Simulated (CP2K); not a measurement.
**C2H7AlO3 (SMILES C[O][Al]([OH])[O]C) at GFN2-xTB**

Aim: the vertical ionisation energy of C2H7AlO3 at GFN2-xTB, from 2 runs. 

The results are computed with CP2K 2026.2.

3 further runs of the same task are left out: 3 that didn't finish.

**1. Starting point**

C2H7AlO3: 13 atoms, total charge 0, spin state singlet. As SMILES, `C[O][Al]([OH])[O]C`. The shape comes from a force field and isn't a relaxed structure.

Bond lengths: C1–O2 1.378 Å, O2–Al3 1.873 Å, Al3–O4 1.893 Å, Al3–O5 1.836 Å, O5–C6 1.417 Å, C1–H7 1.067 Å, C1–H8 1.120 Å, C1–H9 1.178 Å, O4–H10 1.045 Å, C6–H11 1.142 Å, C6–H12 1.085 Å, C6–H13 1.124 Å. Some angles: C1–O2–Al3 111.7°, O2–Al3–O4 117.5°, O2–Al3–O5 120.7°, O4–Al3–O5 121.8°, Al3–O5–C6 107.8°, O2–C1–H7 112.5°, O2–C1–H8 109.2°, O2–C1–H9 112.3°, Al3–O4–H10 99.2°, O5–C6–H11 111.2°.

**2. Energy and gradient at GFN2-xTB**

Input file molecule.xyz:

```xyz
13

C      0.600900    -1.035700     1.793500
O      1.412700    -1.151900     0.685700
Al     1.001500     0.134300    -0.611700
O      1.936100     1.778700    -0.537800
O     -0.198900    -0.235500    -1.950700
C     -1.480400     0.182100    -1.512000
H      0.831700    -1.755200     2.546700
H     -0.469300    -1.135500     1.478900
H      0.685800     0.023800     2.300600
H      1.268100     2.324400     0.052400
H     -1.817000    -0.412700    -0.597600
H     -2.182000    -0.038200    -2.309600
H     -1.568800     1.286700    -1.323600
```

Input file calc.inp:

```
&GLOBAL
    PROJECT calc
    RUN_TYPE ENERGY_FORCE
    PRINT_LEVEL MEDIUM
&END GLOBAL

&FORCE_EVAL
    METHOD Quickstep
    &DFT
        CHARGE 0
        MULTIPLICITY 1
        &QS
            METHOD XTB
            EPS_DEFAULT 1.0E-10
            &XTB
                GFN_TYPE TBLITE
                &TBLITE
                    METHOD GFN2
                &END TBLITE
                CHECK_ATOMIC_CHARGES F
            &END XTB
        &END QS
        &POISSON
            PERIODIC NONE
            POISSON_SOLVER ANALYTIC
        &END POISSON
        &SCF
            SCF_GUESS ATOMIC
            EPS_SCF 1.0E-07
            MAX_SCF 150
            ADDED_MOS 8
            &DIAGONALIZATION
                ALGORITHM STANDARD
            &END DIAGONALIZATION
            &MIXING
                METHOD DIRECT_P_MIXING
                ALPHA 0.4
            &END MIXING
        &END SCF
        &PRINT
            &MOMENTS
                PERIODIC F
                REFERENCE COM
                MAX_MOMENT 1
            &END MOMENTS
            &MO ON
                ENERGIES T
                OCCUPATION_NUMBERS T
                NDIGITS 6
                &EACH
                    QS_SCF 0
                &END EACH
                ADD_LAST NUMERIC
            &END MO
            &HIRSHFELD OFF
            &END HIRSHFELD
        &END PRINT
    &END DFT
    &SUBSYS
        &CELL
            ABC [angstrom] 14.1 14.1 14.9
            PERIODIC NONE
        &END CELL
        &TOPOLOGY
            COORD_FILE_NAME molecule.xyz
            COORD_FILE_FORMAT XYZ
            &CENTER_COORDINATES
            &END CENTER_COORDINATES
        &END TOPOLOGY
    &END SUBSYS
    &PRINT
        &FORCES ON
        &END FORCES
    &END PRINT
&END FORCE_EVAL
```

Run with:

```sh
$ OMP_NUM_THREADS=1 cp2k.psmp -i calc.inp -o calc.out
```

The log of the run:

```text
CP2K| version string:                                       CP2K version 2026.2
[...]
 GLOBAL| Method name                                                        CP2K
[...]
 GLOBAL| Run type                                                   ENERGY_FORCE
[...]
                             - Atoms:                                         13
[...]
                             - Spherical basis functions:                     36
[...]
 Number of electrons:                                                         36
[...]
  *** SCF run converged in    20 steps ***
[...]
  Fermi energy:                                                -0.33177262746133
[...]
 TB_DIPOLE| Moment [Debye]         -3.11075864       1.38590147       1.94363857
 TB_DIPOLE| Derivative [a.u.]       0.00000000       0.00000000       0.00000000
[...]
 ENERGY| Total FORCE_EVAL ( QS ) energy [hartree]            -21.176421540458449
 FORCES| Atomic forces [hartree/bohr]
 FORCES|   Atom     x               y               z               |f|
 FORCES|      1 -2.85993505E-02  4.16106219E-02  1.27798814E-02   5.20835106E-02
 FORCES|      2 -1.45378388E-03  3.35363035E-02 -4.15239436E-02   5.33950843E-02
 FORCES|      3  3.39143471E-02 -1.42025517E-03 -1.24567890E-02   3.61575947E-02
 FORCES|      4 -7.23923159E-02 -2.06369800E-02  3.31395202E-02   8.22481620E-02
 FORCES|      5  2.34489958E-02  1.68891964E-02  4.13704753E-02   5.04640127E-02
 FORCES|      6 -1.44863575E-02 -2.95085635E-03  1.13045405E-02   1.86106083E-02
 FORCES|      7  6.15546160E-03 -1.33354824E-02  7.09119614E-03   1.63098087E-02
 FORCES|      8  8.50586756E-03 -1.28055093E-03  1.15897869E-02   1.44330438E-02
 FORCES|      9 -2.15612767E-03 -2.90795532E-02 -1.24034923E-02   3.16877882E-02
 FORCES|     10  4.08200886E-02 -2.07750819E-02 -3.11393995E-02   5.53854301E-02
 FORCES|     11  5.25731504E-03  1.64042300E-02 -1.65669087E-02   2.38998031E-02
 FORCES|     12 -3.58294157E-03 -3.20408618E-03 -5.34134221E-03   7.18565064E-03
 FORCES|     13  4.56880136E-03 -1.57575057E-02  2.15647491E-03   1.65476075E-02
[...]
```

It took 0.22 s on 1 thread of Arm Neoverse V2, shared host.

**3. The doublet cation, same level**

molecule.xyz is that of step 2.

Input file job.inp:

```
&GLOBAL
   PROJECT job
   RUN_TYPE ENERGY_FORCE
   PRINT_LEVEL MEDIUM
&END GLOBAL
&FORCE_EVAL
   METHOD QS
   &DFT
      CHARGE 1
      MULTIPLICITY 2
      UNRESTRICTED_KOHN_SHAM T
      &QS
         METHOD XTB
         EPS_DEFAULT 1.0E-10
         &XTB
            GFN_TYPE TBLITE
            &TBLITE
               METHOD GFN2
            &END TBLITE
            CHECK_ATOMIC_CHARGES F
         &END XTB
      &END QS
      &POISSON
         PERIODIC NONE
         POISSON_SOLVER ANALYTIC
      &END POISSON
      &SCF
         SCF_GUESS ATOMIC
         EPS_SCF 1.0E-07
         MAX_SCF 150
         ADDED_MOS 2
         &DIAGONALIZATION
            ALGORITHM STANDARD
         &END DIAGONALIZATION
         &MIXING
            METHOD DIRECT_P_MIXING
            ALPHA 0.4
         &END MIXING
      &END SCF
      ! extra output
      &PRINT
         &MOMENTS
            PERIODIC F
            REFERENCE COM
            MAX_MOMENT 1
         &END MOMENTS
         &MO ON
            ENERGIES T
            OCCUPATION_NUMBERS T
            NDIGITS 6
            &EACH
               QS_SCF 0
            &END EACH
            ADD_LAST NUMERIC
         &END MO
         &HIRSHFELD OFF
         &END HIRSHFELD
      &END PRINT
   &END DFT
   ! atoms, cell and kinds
   &SUBSYS
      ! vacuum box
      &CELL
         ABC 14.1 14.1 14.9
         PERIODIC NONE
      &END CELL
      &TOPOLOGY
         COORD_FILE_NAME molecule.xyz
         COORD_FILE_FORMAT XYZ
         &CENTER_COORDINATES
         &END CENTER_COORDINATES
      &END TOPOLOGY
   &END SUBSYS
   &PRINT
      &FORCES ON
      &END FORCES
   &END PRINT
&END FORCE_EVAL
```

Run with:

```sh
$ OMP_NUM_THREADS=1 cp2k.psmp -i job.inp > job.out 2>&1
```

The log of the run:

```text
CP2K| version string:                                       CP2K version 2026.2
[...]
 GLOBAL| Method name                                                        CP2K
[...]
 GLOBAL| Run type                                                   ENERGY_FORCE
[...]
                             - Atoms:                                         13
[...]
                             - Spherical basis functions:                     36
[...]
 Number of electrons:                                                         18
[...]
  *** SCF run converged in    32 steps ***
[...]
  Fermi energy:                                                -0.62146715880413
[...]
 TB_DIPOLE| Moment [Debye]         -5.44035014       0.72652489       3.97638304
 TB_DIPOLE| Derivative [a.u.]       0.00000000       0.00000000       0.00000000
[...]
 ENERGY| Total FORCE_EVAL ( QS ) energy [hartree]            -20.658132547059036
 FORCES| Atomic forces [hartree/bohr]
 FORCES|   Atom     x               y               z               |f|
 FORCES|      1 -7.44417554E-03  3.28880763E-02  5.63485875E-03   3.41876139E-02
 FORCES|      2 -1.66133159E-02  3.13772171E-02 -2.30552754E-02   4.23329391E-02
 FORCES|      3  4.18564360E-02  1.98519327E-02 -1.90883798E-02   5.01041587E-02
 FORCES|      4 -7.64014956E-02 -3.36163447E-02  3.25562620E-02   8.95944048E-02
 FORCES|      5  1.00553778E-02  1.48054569E-02  4.70615818E-02   5.03498228E-02
 FORCES|      6 -2.87602686E-03  8.84799722E-05  1.67934501E-03   3.33160005E-03
 FORCES|      7  5.96948466E-03 -1.63508879E-02  8.57185551E-03   1.94026542E-02
 FORCES|      8  4.36973406E-03  1.51892755E-03  7.40230956E-03   8.72902649E-03
 FORCES|      9 -4.36627560E-03 -2.63298267E-02 -1.47751601E-02   3.05062206E-02
 FORCES|     10  4.11199207E-02 -1.51198757E-02 -2.95673292E-02   5.28553259E-02
 FORCES|     11  4.19281244E-03  1.17296319E-02 -1.36778878E-02   1.84999609E-02
 FORCES|     12 -5.36186745E-03 -5.89349812E-03 -6.16815739E-03   1.00761654E-02
 FORCES|     13  5.49939124E-03 -1.49492892E-02  3.42597711E-03   1.62930007E-02
[...]
```

Wall time 0.28 s (1 thread of Arm Neoverse V2, shared host).

**4. Results**

At GFN2-xTB:

| quantity | value |
| --- | --- |
| singlet C2H7AlO3: total energy | -21.17642 Eh |
| singlet C2H7AlO3: dipole moment (from atomic charges alone) | 3.92 D |
| singlet C2H7AlO3: HOMO energy | -11.30 eV |
| singlet C2H7AlO3: LUMO energy | -8.15 eV |
| singlet C2H7AlO3: HOMO–LUMO gap | 3.15 eV |
| singlet C2H7AlO3: largest force on an atom | 4.229 eV/Å |
| doublet cation: total energy | -20.65813 Eh |
| doublet cation: HOMO energy (highest over α and β) | -16.98 eV |
| doublet cation: LUMO energy (lowest over α and β) | -16.84 eV |
| doublet cation: largest force on an atom | 4.607 eV/Å |
| vertical ionisation energy (to the doublet cation) | 14.103 eV |

In words: Removing an electron at fixed nuclei costs 14.10 eV (1361 kJ/mol). The largest force (singlet C2H7AlO3) is 4.23 eV/Å: the shape isn't a stationary point for this species at this level. xTB total energies overstate such differences by several eV unless an empirical shift is taken off; none is applied here. The dipole (singlet C2H7AlO3) comes from point charges on the atoms alone, without atomic dipoles, so it is partial.
